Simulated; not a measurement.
**BH4Br (built from SMILES B.Br): search for a transition state**

Wanted: the transition state of a four-centre ligand exchange (form B1–Br6, H2–H5 and break B1–H2, H5–Br6). The guess is relaxed with those distances held, a saddle search follows, and vibrations and two downhill relaxations check it.

Method: PBE0-D4, def2-SVP first, then def2-TZVP; program: unnamed code, Gaussian basis.

31 further runs of the same task are left out: 31 set aside as unsound or not needed.

### 1 The starting structure

The guess: 6 atoms, charge 0, spin multiplicity 1.

Atoms are counted from 1 here; the program's logs count them from 0.

Bond lengths: B1–H3 1.162 Å, B1–H4 1.161 Å, B1–H5 1.359 Å. Angles: H3–B1–H4 125.6°, H3–B1–H5 117.0°, H4–B1–H5 117.2°.

Geometry (Å):

```xyz
6
charge 0, multiplicity 1
B     0.3417    0.0520   -0.3432
H    -1.1340    0.1312   -0.6684
H     0.8109    1.1095   -0.4484
H     0.7750   -0.9276   -0.7919
H    -0.8720   -0.0269    0.2622
Br    0.0783   -0.3383    1.9897
```

Distances that are to change: B1–Br6 2.38 Å, H2–H5 0.98 Å, B1–H2 1.51 Å, H5–Br6 2.00 Å.

### 2 Constrained relaxation of the guess

Input file hold/in.yaml:

```yaml
crystal:
  periodic: [false, false, false]
  atoms:
    - {symbol: B, position_ang: [0.341700, 0.052000, -0.343200]}
    - {symbol: H, position_ang: [-1.134000, 0.131200, -0.668400]}
    - {symbol: H, position_ang: [0.810900, 1.109500, -0.448400]}
    - {symbol: H, position_ang: [0.775000, -0.927600, -0.791900]}
    - {symbol: H, position_ang: [-0.872000, -0.026900, 0.262200]}
    - {symbol: Br, position_ang: [0.078300, -0.338300, 1.989700]}
basis:
  gaussian: {orbitals: def2-SVP}
hamiltonian: {xc: pbe0, dispersion: d4}
relax: {f_tol: 0.08, max_steps: 120, escape_saddle: false, constraints: [{distance: [0, 5]}, {distance: [1, 4]}, {distance: [0, 1]}, {distance: [4, 5]}]}
```

The command line of these runs was not kept.

The runs that follow: Saddle search in the small basis; Saddle search in triple zeta; Checking the order of the point; Relaxing after a step of 0.30 Å one way along the mode; Relaxing after a step of 0.30 Å the other way along the mode.

Q: Predict the outcome of this session. Wanted: imaginary mode; barrier from the start side; barrier from the end side; energy of the step; pairs that change; zero-point energy at the saddle.

The runs gave:

| quantity | value |
| --- | --- |
| imaginary mode | 280i cm⁻¹ |
| barrier from the start side | 21.2 kJ/mol |
| barrier from the end side | 72.5 kJ/mol |
| energy of the step | -51.2 kJ/mol |
| pairs that change | B1–Br6 tightened, H2–H5 formed, B1–H2 broken, H5–Br6 broken |
| zero-point energy at the saddle | 0.963 eV |

**Reading.** One imaginary mode, 280i cm⁻¹, makes this a first-order saddle. It joins the planned start and end. At PBE0-D4/def2-TZVP the electronic barrier is 21.2 kJ/mol, about 9 kT at 298 K, and the step runs 51.2 kJ/mol downhill. A step off the saddle overshot and began above it in energy, so the link to its end is likely but not proven. Lower complexes than these ends may exist.

Cost: 135 of the runs behind this (inputs of 2 to 6 atoms) needed 0.1 to 39 s of wall time each (median 1.1 s), on 2 threads (processor not recorded). For example: PBE0-D4/def2-TZVPP (7 runs, 2 to 6 atoms), 0.1 to 1.4 s each; PBE0-D4/def2-TZVP relaxation (4 runs, 2 to 4 atoms), 0.15 to 3.6 s each; PBE0-D4/def2-SVP (6 atoms), 5.5 s; PBE0-D4/def2-TZVP vibrational analysis (7 runs, 2 to 6 atoms), 0.2 to 33 s each; PBE0-D4/def2-TZVP (2 runs, 6 atoms), 34 to 39 s each. Each time covers all that its run computed. The program was a development build.
